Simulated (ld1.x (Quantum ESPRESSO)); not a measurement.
**A TM potential for oxygen, from input to tests**

Aim: build the potential from the settings below, then test how well it stands in for the atom: other configurations, scattering, ghost states and the plane-wave cutoff that it needs.

Program: ld1.x (Quantum ESPRESSO) 7.5. Reference atom: PBE, scalar-relativistic, spherical and spin-unpolarised. All values are calculated.

### Step 1. Settings

The settings as typed:

| Property | Result |
| --- | --- |
| element | oxygen (O, Z = 8) |
| type | norm-conserving Troullier–Martins (Kleinman–Bylander form) |
| frozen core | [He] |
| valence charge | 6 |
| reference configuration | 2s2 2p4 |
| partial waves | 2s (bound): rc 0.95 bohr; 2p (bound): rc 1.15 bohr; 3d channel at -0.1 Ry: rc 1.15 bohr |
| local potential | all-electron potential smoothed inside 0.90 bohr (lloc = -1) |
| core correction | not asked for |

An earlier all-electron run gives the scale for the radii.

All-electron outer shells of the reference configuration (PBE, scalar-relativistic, ld1.x):

| shell | level (eV) | outermost node (bohr) | outermost maximum (bohr) |
| --- | --- | --- | --- |
| 1s | -514.70 | – | 0.13 |
| 2s | -23.96 | 0.28 | 0.87 |
| 2p | -9.03 | – | 0.82 |

### Step 2. Generating the potential

Input file O.in:

```
 &input
   title='O', zed=8., rel=1, dft='PBE', iswitch=3,
   config='[He] 2s2 2p4 3d-2',
   nld=3, rlderiv=1.25, eminld=-4.0, emaxld=5.0, deld=0.02
 /
 &inputp
   pseudotype=2, tm=.true., lloc=-1, rcloc=0.90,
   nlcc=.false.,
   file_pseudopw='O.UPF', file_wfcaegen='ae.wfc', file_wfcncgen='nc.wfc', file_beta='beta', file_chi='chi'
 /
3
2S  1  0   2.00   0.00  0.95  0.95  0.0
2P  2  1   4.00   0.00  1.15  1.15  0.0
3D  3  2  -2.00  -0.10  1.15  1.15  0.0
 &test
   configts(1)='2s2 2p4'
 /
```

On the command line:

```console
ld1.x < O.in > O.out
```

What the program wrote to O.out (without the banner and most projector matrices):

```text
     Program LD1 v.7.5
     --------------------------- All-electron run ----------------------------

     O
     scalar relativistic calculation

     atomic number is  8.00
     dft =PBE   lsd =0 sic =0 latt =0  beta=0.20 tr2=1.0E-14
     Exchange-correlation= PBE
                           (   1   4   3   4   0   0   0)
     mesh =1095 r(mesh) =  99.04343 a.u. xmin = -7.00 dx = 0.01250
     1 Ry =  13.60569312 eV, c = 137.03599908

     n l     nl                  e(Ry)          e(Ha)          e(eV)
     1 0     1S 1( 2.00)       -37.8295       -18.9148      -514.6969
     2 0     2S 1( 2.00)        -1.7611        -0.8806       -23.9616
     2 1     2P 1( 4.00)        -0.6637        -0.3319        -9.0308

     final scf error:  9.7E-15 reached in  23 iterations

     Etot =    -150.004152 Ry,     -75.002076 Ha,   -2040.910458 eV

     Ekin =     149.791567 Ry,      74.895784 Ha,    2038.018097 eV
     Encl =    -356.113718 Ry,    -178.056859 Ha,   -4845.173959 eV
     Eh   =      72.868749 Ry,      36.434374 Ha,     991.429835 eV
     Exc  =     -16.550750 Ry,      -8.275375 Ha,    -225.184431 eV

     normalization and overlap integrals

     s(1S/1S) =  1.000000  <r> =   0.1995  <r2> =    0.0538  r(max) =   0.1298
     s(2S/2S) =  1.000000  <r> =   1.1394  <r2> =    1.5805  r(max) =   0.8677
     s(2P/2P) =  1.000000  <r> =   1.2657  <r2> =    2.1375  r(max) =   0.8151

     ------------------------ End of All-electron run ------------------------

     --------------------- Generating NC pseudopotential ---------------------

      Generating local potential from pseudized AE potential:
      Matching radius rcloc =   0.9000

      Local pseudo, rcloc= 0.901 Estimated cut-off energy=    29.92 Ry

      Wfc   2S  rcut= 0.947  Using Troullier-Martins method

      Wfc   2P  rcut= 1.157  Using Troullier-Martins method

      Wfc   3D  rcut= 1.157  Using Troullier-Martins method

     ------------------- End of pseudopotential generation -------------------

     [... the all-electron block is printed once more ...]


     Computing logarithmic derivative in   1.25461
     Computing logarithmic derivative in   1.25461
     Computing the partial wave expansion
     R is outside the sphere for l=    0 j= 0.00
     R is outside the sphere for l=    1 j= 0.00
     R is outside the sphere for l=    2 j= 0.00

     ---------------------- Testing the pseudopotential ----------------------

     O
     scalar relativistic calculation

     atomic number is  8.00   valence charge is  6.00
     dft =PBE   lsd =0 sic =0 latt =0  beta=0.20 tr2=1.0E-14
     mesh =1095 r(mesh) =  99.04343 xmin = -7.00 dx = 0.01250

     n l     nl             e AE (Ry)        e PS (Ry)    De AE-PS (Ry)
     1 0     2S   1( 2.00)       -1.76114       -1.76118        0.00003
     2 1     2P   1( 4.00)       -0.66375       -0.66376        0.00001

     eps = 1.8E-15  iter =  6

     Etot =    -150.004152 Ry,     -75.002076 Ha,   -2040.910458 eV
     Etotps =   -31.519676 Ry,     -15.759838 Ha,    -428.847044 eV

     Ekin =      22.038754 Ry,      11.019377 Ha,     299.852520 eV
     Encl =     -73.632759 Ry,     -36.816380 Ha,   -1001.824724 eV
     Ehrt =      27.254929 Ry,      13.627465 Ha,     370.822202 eV
     Ecxc =      -6.493728 Ry,      -3.246864 Ha,     -88.351669 eV
     Epseu=      -0.686872 Ry,      -0.343436 Ha,      -9.345373 eV

     ---------------------- End of pseudopotential test ----------------------
```

Run time: 0.91 s. Hardware: 1 thread of Neoverse-V1, shared host. This counts the later configuration tests of the new file too.

Partial waves on a coarse radial grid (AE all-electron, PS pseudo):

| r (bohr) | 2p AE | 2p PS | 2s AE | 2s PS |
| --- | --- | --- | --- | --- |
| 0.057 | 0.0395 | 0.0175 | -0.3579 | 0.0607 |
| 0.115 | 0.1294 | 0.0697 | -0.4171 | 0.1238 |
| 0.172 | 0.2364 | 0.1497 | -0.3215 | 0.1886 |
| 0.230 | 0.3475 | 0.2528 | -0.1525 | 0.2584 |
| 0.288 | 0.4514 | 0.3680 | 0.0404 | 0.3335 |
| 0.345 | 0.5421 | 0.4828 | 0.2269 | 0.4128 |
| 0.402 | 0.6198 | 0.5900 | 0.3969 | 0.4973 |
| 0.460 | 0.6857 | 0.6838 | 0.5469 | 0.5867 |
| 0.518 | 0.7388 | 0.7577 | 0.6714 | 0.6762 |
| 0.575 | 0.7793 | 0.8096 | 0.7692 | 0.7592 |
| 0.632 | 0.8090 | 0.8424 | 0.8441 | 0.8320 |
| 0.690 | 0.8295 | 0.8596 | 0.8991 | 0.8908 |
| 0.747 | 0.8412 | 0.8645 | 0.9350 | 0.9312 |
| 0.805 | 0.8459 | 0.8612 | 0.9556 | 0.9546 |
| 0.862 | 0.8445 | 0.8531 | 0.9629 | 0.9628 |
| 0.920 | 0.8380 | 0.8418 | 0.9594 | 0.9594 |
| 0.977 | 0.8276 | 0.8289 | 0.9473 | 0.9473 |
| 1.035 | 0.8137 | 0.8139 | 0.9281 | 0.9281 |
| 1.092 | 0.7974 | 0.7974 | 0.9039 | 0.9039 |
| 1.150 | 0.7788 | 0.7788 | 0.8751 | 0.8751 |
| 1.208 | 0.7586 | 0.7586 | 0.8434 | 0.8434 |
| 1.265 | 0.7376 | 0.7376 | 0.8102 | 0.8102 |
| 1.322 | 0.7158 | 0.7158 | 0.7757 | 0.7757 |
| 1.380 | 0.6931 | 0.6931 | 0.7400 | 0.7400 |
| 1.438 | 0.6702 | 0.6702 | 0.7040 | 0.7040 |
| 1.495 | 0.6476 | 0.6476 | 0.6689 | 0.6689 |

### Step 3. Testing the new file in other configurations

Input file O.test.in:

```
 &input
   title='O', zed=8., rel=1, dft='PBE', iswitch=2,
   config='[He] 2s2 2p4 3d-2'
 /
 &test
   file_pseudo='O.UPF', nconf=8,
   configts(1)='2s2 2p4',
   configts(2)='2s2 2p3',
   configts(3)='2s2 2p2',
   configts(4)='2s2 2p1',
   configts(5)='2s1 2p4',
   configts(6)='2s2 2p3.5',
   configts(7)='2s2 2p4.3',
   configts(8)='2s0 2p6'
 /
```

On the command line:

```console
ld1.x < O.test.in > O.test.out
```

O.test.out, the pseudopotential blocks:

```text
     ---------------------- Testing the pseudopotential ----------------------

     O
     scalar relativistic calculation

     atomic number is  8.00   valence charge is  6.00
     dft =PBE   lsd =0 sic =0 latt =0  beta=0.20 tr2=1.0E-14
     mesh =1095 r(mesh) =  99.04343 xmin = -7.00 dx = 0.01250

     n l     nl             e AE (Ry)        e PS (Ry)    De AE-PS (Ry)
     1 0     2S   1( 2.00)       -1.76114       -1.76118        0.00003
     2 1     2P   1( 4.00)       -0.66375       -0.66376        0.00001

     eps = 5.1E-16  iter =  6

     Etot =    -150.004152 Ry,     -75.002076 Ha,   -2040.910457 eV
     Etotps =   -31.519677 Ry,     -15.759838 Ha,    -428.847048 eV

     Ekin =      22.038753 Ry,      11.019377 Ha,     299.852517 eV
     Encl =     -73.632759 Ry,     -36.816380 Ha,   -1001.824727 eV
     Ehrt =      27.254929 Ry,      13.627465 Ha,     370.822204 eV
     Ecxc =      -6.493728 Ry,      -3.246864 Ha,     -88.351669 eV
     Epseu=      -0.686872 Ry,      -0.343436 Ha,      -9.345373 eV

     ---------------------- End of pseudopotential test ----------------------

     ---------------------- Testing the pseudopotential ----------------------

     O
     scalar relativistic calculation

     atomic number is  8.00   valence charge is  6.00
     dft =PBE   lsd =0 sic =0 latt =0  beta=0.20 tr2=1.0E-14
     mesh =1095 r(mesh) =  99.04343 xmin = -7.00 dx = 0.01250

     n l     nl             e AE (Ry)        e PS (Ry)    De AE-PS (Ry)
     1 0     2S   1( 2.00)       -2.91523       -2.91617        0.00094
     2 1     2P   1( 3.00)       -1.79705       -1.79563       -0.00142

     eps = 5.4E-15  iter = 13

     Etot =    -148.796508 Ry,     -74.398254 Ha,   -2024.479622 eV
     Etotps =   -30.312407 Ry,     -15.156204 Ha,    -412.421309 eV
     dEtot_ae =       1.207644 Ry
     dEtot_ps =       1.207270 Ry,   Delta E=       0.000375 Ry

     Ekin =      20.044055 Ry,      10.022027 Ha,     272.713255 eV
     Encl =     -65.391051 Ry,     -32.695526 Ha,    -889.690574 eV
     Ehrt =      20.733227 Ry,      10.366614 Ha,     282.089928 eV
     Ecxc =      -5.593383 Ry,      -2.796692 Ha,     -76.101853 eV
     Epseu=      -0.105255 Ry,      -0.052627 Ha,      -1.432064 eV

     ---------------------- End of pseudopotential test ----------------------

     ---------------------- Testing the pseudopotential ----------------------

     O
     scalar relativistic calculation

     atomic number is  8.00   valence charge is  6.00
     dft =PBE   lsd =0 sic =0 latt =0  beta=0.20 tr2=1.0E-14
     mesh =1095 r(mesh) =  99.04343 xmin = -7.00 dx = 0.01250

     n l     nl             e AE (Ry)        e PS (Ry)    De AE-PS (Ry)
     1 0     2S   1( 2.00)       -4.28836       -4.28843        0.00006
     2 1     2P   1( 2.00)       -3.17823       -3.16897       -0.00926  !

     eps = 1.8E-15  iter = 20

     Etot =    -146.327963 Ry,     -73.163981 Ha,   -1990.893355 eV
     Etotps =   -27.848254 Ry,     -13.924127 Ha,    -378.894800 eV
     dEtot_ae =       3.676189 Ry
     dEtot_ps =       3.671423 Ry,   Delta E=       0.004767 Ry

     Ekin =      16.548092 Ry,       8.274046 Ha,     225.148256 eV
     Encl =     -55.009421 Ry,     -27.504711 Ha,    -748.441307 eV
     Ehrt =      14.242103 Ry,       7.121051 Ha,     193.773680 eV
     Ecxc =      -4.490111 Ry,      -2.245055 Ha,     -61.091069 eV
     Epseu=       0.861084 Ry,       0.430542 Ha,      11.715640 eV

     ---------------------- End of pseudopotential test ----------------------

     ---------------------- Testing the pseudopotential ----------------------

     O
     scalar relativistic calculation

     atomic number is  8.00   valence charge is  6.00
     dft =PBE   lsd =0 sic =0 latt =0  beta=0.20 tr2=1.0E-14
     mesh =1095 r(mesh) =  99.04343 xmin = -7.00 dx = 0.01250

     n l     nl             e AE (Ry)        e PS (Ry)    De AE-PS (Ry)
     1 0     2S   1( 2.00)       -5.84242       -5.83491       -0.00750  !
     2 1     2P   1( 1.00)       -4.77428       -4.74035       -0.03393  !

     eps = 7.5E-15  iter = 16

     Etot =    -142.368669 Ry,     -71.184335 Ha,   -1937.024424 eV
     Etotps =   -23.908361 Ry,     -11.954180 Ha,    -325.289821 eV
     dEtot_ae =       7.635483 Ry
     dEtot_ps =       7.611316 Ry,   Delta E=       0.024167 Ry

     Ekin =      11.458759 Ry,       5.729379 Ha,     155.904358 eV
     Encl =     -42.787853 Ry,     -21.393926 Ha,    -582.158391 eV
     Ehrt =       8.441864 Ry,       4.220932 Ha,     114.857407 eV
     Ecxc =      -3.261743 Ry,      -1.630872 Ha,     -44.378280 eV
     Epseu=       2.240612 Ry,       1.120306 Ha,      30.485084 eV

     ---------------------- End of pseudopotential test ----------------------

     ---------------------- Testing the pseudopotential ----------------------

     O
     scalar relativistic calculation

     atomic number is  8.00   valence charge is  6.00
     dft =PBE   lsd =0 sic =0 latt =0  beta=0.20 tr2=1.0E-14
     mesh =1095 r(mesh) =  99.04343 xmin = -7.00 dx = 0.01250

     n l     nl             e AE (Ry)        e PS (Ry)    De AE-PS (Ry)
     1 0     2S   1( 1.00)       -2.92540       -2.92663        0.00123
     2 1     2P   1( 4.00)       -1.80506       -1.80683        0.00177

     eps = 6.5E-17  iter = 11

     Etot =    -147.677224 Ry,     -73.838612 Ha,   -2009.250990 eV
     Etotps =   -29.192317 Ry,     -14.596159 Ha,    -397.181708 eV
     dEtot_ae =       2.326928 Ry
     dEtot_ps =       2.327360 Ry,   Delta E=      -0.000432 Ry

     Ekin =      23.733678 Ry,      11.866839 Ha,     322.913137 eV
     Encl =     -65.587917 Ry,     -32.793958 Ha,    -892.369070 eV
     Ehrt =      20.672212 Ry,      10.336106 Ha,     281.259773 eV
     Ecxc =      -5.579952 Ry,      -2.789976 Ha,     -75.919119 eV
     Epseu=      -2.430338 Ry,      -1.215169 Ha,     -33.066429 eV

     ---------------------- End of pseudopotential test ----------------------

     ---------------------- Testing the pseudopotential ----------------------

     O
     scalar relativistic calculation

     atomic number is  8.00   valence charge is  6.00
     dft =PBE   lsd =0 sic =0 latt =0  beta=0.20 tr2=1.0E-14
     mesh =1095 r(mesh) =  99.04343 xmin = -7.00 dx = 0.01250

     n l     nl             e AE (Ry)        e PS (Ry)    De AE-PS (Ry)
     1 0     2S   1( 2.00)       -2.30727       -2.30779        0.00053
     2 1     2P   1( 3.50)       -1.19639       -1.19608       -0.00030

     eps = 5.4E-15  iter = 12

     Etot =    -149.542165 Ry,     -74.771082 Ha,   -2034.624804 eV
     Etotps =   -31.057714 Ry,     -15.528857 Ha,    -422.561731 eV
     dEtot_ae =       0.461987 Ry
     dEtot_ps =       0.461962 Ry,   Delta E=       0.000025 Ry

     Ekin =      21.221710 Ry,      10.610855 Ha,     288.736068 eV
     Encl =     -69.804035 Ry,     -34.902017 Ha,    -949.732279 eV
     Ehrt =      24.041310 Ry,      12.020655 Ha,     327.098689 eV
     Ecxc =      -6.074375 Ry,      -3.037187 Ha,     -82.646076 eV
     Epseu=      -0.442325 Ry,      -0.221162 Ha,      -6.018133 eV

     ---------------------- End of pseudopotential test ----------------------

     ---------------------- Testing the pseudopotential ----------------------

     O
     scalar relativistic calculation

     atomic number is  8.00   valence charge is  6.00
     dft =PBE   lsd =0 sic =0 latt =0  beta=0.20 tr2=1.0E-14
     mesh =1095 r(mesh) =  99.04343 xmin = -7.00 dx = 0.01250

     n l     nl             e AE (Ry)        e PS (Ry)    De AE-PS (Ry)
     1 0     2S   1( 2.00)       -1.46858       -1.46838       -0.00021
     2 1     2P   1( 4.30)       -0.38148       -0.38150        0.00002

     eps = 5.6E-15  iter = 11

     Etot =    -150.160161 Ry,     -75.080080 Ha,   -2043.033064 eV
     Etotps =   -31.675704 Ry,     -15.837852 Ha,    -430.969906 eV
     dEtot_ae =      -0.156009 Ry
     dEtot_ps =      -0.156027 Ry,   Delta E=       0.000018 Ry

     Ekin =      22.362236 Ry,      11.181118 Ha,     304.253719 eV
     Encl =     -75.615233 Ry,     -37.807617 Ha,   -1028.797656 eV
     Ehrt =      29.076572 Ry,      14.538286 Ha,     395.606916 eV
     Ecxc =      -6.709319 Ry,      -3.354659 Ha,     -91.284930 eV
     Epseu=      -0.789960 Ry,      -0.394980 Ha,     -10.747954 eV

     ---------------------- End of pseudopotential test ----------------------

     ---------------------- Testing the pseudopotential ----------------------

     O
     scalar relativistic calculation

     atomic number is  8.00   valence charge is  6.00
     dft =PBE   lsd =0 sic =0 latt =0  beta=0.20 tr2=1.0E-14
     mesh =1095 r(mesh) =  99.04343 xmin = -7.00 dx = 0.01250

     n l     nl             e AE (Ry)        e PS (Ry)    De AE-PS (Ry)
     1 0     2S   1( 0.00)       -1.82640       -1.82384       -0.00256
     2 1     2P   1( 6.00)       -0.72363       -0.72466        0.00103

     eps = 5.3E-16  iter = 10

     Etot =    -147.803835 Ry,     -73.901918 Ha,   -2010.973626 eV
     Etotps =   -29.323038 Ry,     -14.661519 Ha,    -398.960259 eV
     dEtot_ae =       2.200316 Ry
     dEtot_ps =       2.196639 Ry,   Delta E=       0.003678 Ry

     Ekin =      28.631698 Ry,      14.315849 Ha,     389.554091 eV
     Encl =     -73.551424 Ry,     -36.775712 Ha,   -1000.718108 eV
     Ehrt =      26.861628 Ry,      13.430814 Ha,     365.471061 eV
     Ecxc =      -6.416119 Ry,      -3.208060 Ha,     -87.295750 eV
     Epseu=      -4.848820 Ry,      -2.424410 Ha,     -65.971553 eV

     ---------------------- End of pseudopotential test ----------------------
```

Excitation and ionisation energies from 2s2 2p4, with the error of the potential.

| valence configuration | charge | ΔE all-electron (eV) | error AE − PS (meV) |
| --- | --- | --- | --- |
| 2s2 2p3 | +1 | 16.431 | +5.1 |
| 2s2 2p2 | +2 | 50.017 | +65 |
| 2s2 2p1 | +3 | 103.886 | +329 |
| 2s1 2p4 | +1 | 31.659 | -5.9 |
| 2s2 2p3.5 | +0.5 | 6.286 | +0.3 |
| 2s2 2p4.3 | -0.3 | -2.123 | +0.2 |
| 2s0 2p6 | 0 | 29.937 | +50 |

### Step 4. Logarithmic derivatives

Taken from the files of the generation run. The phase is arctan(r·u′/u) with u = r·R, unwrapped, with energies in Ry. A pole is an energy at which the radial function vanishes at the test radius. The pseudo phase is shifted by a multiple of π to meet the all-electron one at the reference energy. Levels narrower than the energy grid can be missing from the poles. The last column is the largest difference on the grid between −1 and +1 Ry.

| channel | radius (bohr) | reference (Ry) | poles AE | poles PS | window around the reference with phases within 0.05 rad (Ry) | largest difference near zero (rad) |
| --- | --- | --- | --- | --- | --- | --- |
| s | 1.25 | -1.76 | 2.16 | 2.11 | the whole range | 0.002 |
| p | 1.25 | -0.66 | 2.37 | 2.41 | the whole range | 0.002 |
| d | 1.25 | -0.10 | none | none | the whole range | 0.000 |

Phases (rad) along the scan:

| E (Ry) | s AE | s PS | d AE | d PS |
| --- | --- | --- | --- | --- |
| -4.00 | 0.770 | 0.768 | 1.264 | 1.264 |
| -3.52 | 0.589 | 0.587 | 1.253 | 1.253 |
| -3.04 | 0.314 | 0.313 | 1.242 | 1.242 |
| -2.56 | -0.070 | -0.071 | 1.229 | 1.229 |
| -2.08 | -0.493 | -0.493 | 1.215 | 1.215 |
| -1.60 | -0.833 | -0.834 | 1.199 | 1.199 |
| -1.12 | -1.065 | -1.065 | 1.181 | 1.181 |
| -0.64 | -1.218 | -1.219 | 1.161 | 1.161 |
| -0.16 | -1.324 | -1.325 | 1.137 | 1.137 |
| 0.32 | -1.401 | -1.402 | 1.110 | 1.110 |
| 0.80 | -1.459 | -1.461 | 1.078 | 1.078 |
| 1.28 | -1.506 | -1.508 | 1.040 | 1.041 |
| 1.76 | -1.544 | -1.547 | 0.995 | 0.995 |
| 2.24 | -1.576 | -1.579 | 0.939 | 0.939 |
| 2.72 | -1.604 | -1.608 | 0.870 | 0.870 |
| 3.20 | -1.630 | -1.635 | 0.782 | 0.782 |
| 3.68 | -1.653 | -1.659 | 0.667 | 0.668 |
| 4.16 | -1.675 | -1.682 | 0.519 | 0.520 |
| 4.64 | -1.696 | -1.704 | 0.327 | 0.328 |

### Step 5. Cutoff and ghost test in a Bessel basis

A separate test, outside the generator: the pseudo-atom's Hamiltonian at the reference potential is diagonalised in spherical Bessel functions j_l(qr) that vanish at 20 bohr, with q² up to the cutoff.

All-electron valence levels (Ry): 2s -1.7611, 2p -0.6637. The lowest levels of each channel (Ry) by cutoff; the last column sums, over occupied levels, occupation times the distance from the level at 400 Ry. A positive value at high cutoff is not a bound level.

| cutoff (Ry) | s #1 | p #1 | d #1 | f #1 | Σ f·Δε (mRy) |
| --- | --- | --- | --- | --- | --- |
| 8 | -1.6230 | -0.0586 | 0.0792 | 0.1206 | 2697.0 |
| 15 | -1.6411 | -0.1941 | 0.0792 | 0.1206 | 2118.9 |
| 21 | -1.6566 | -0.2878 | 0.0792 | 0.1206 | 1713.0 |
| 35 | -1.7121 | -0.4924 | 0.0792 | 0.1206 | 783.6 |
| 45 | -1.7390 | -0.5765 | 0.0792 | 0.1206 | 393.5 |
| 60 | -1.7555 | -0.6353 | 0.0792 | 0.1206 | 125.1 |
| 80 | -1.7580 | -0.6607 | 0.0792 | 0.1206 | 18.7 |
| 100 | -1.7583 | -0.6634 | 0.0792 | 0.1206 | 7.4 |
| 110 | -1.7587 | -0.6634 | 0.0792 | 0.1206 | 6.3 |
| 140 | -1.7604 | -0.6635 | 0.0792 | 0.1206 | 2.4 |
| 160 | -1.7609 | -0.6637 | 0.0792 | 0.1206 | 0.8 |
| 200 | -1.7611 | -0.6637 | 0.0792 | 0.1206 | 0.3 |
| 400 | -1.7612 | -0.6638 | 0.0792 | 0.1206 | 0.0 |

The sum stays within 10 mRy from 100 Ry and within 1 mRy from 160 Ry. The sum leaves out empty levels, which can need more. Ghost test: no level below the all-electron spectrum of its channel (s, p, d, f tested).

### Step 6. Summary of results

| quantity | value |
| --- | --- |
| cutoffs for 10 and 1 mRy, occupied levels | 100 Ry and 160 Ry |
| bound ghosts | none found |
| largest test error (AE − PS) | +329 meV, for 2s2 2p1 |
| largest phase difference near zero energy, channels read | 0.002 rad |

**Reading.** The worst unpolarised test, 2s2 2p1, is off by 329 meV on 103.9 eV; by total energies transferability rates as poor. That test lies far up in energy; among those under 40 eV, nearer to bonding, the largest error is 50 meV. By its cutoff, 100 Ry for the looser tolerance, it is hard. The slowest occupied level is 2s: taken alone it needs 140 Ry to come within 1 mRy, against 100 Ry for 2p. No bound ghost shows below the valence levels. Near zero energy the phases of the channels with partial waves agree within 0.002 rad. All of this concerns the isolated atom, not yet a solid.
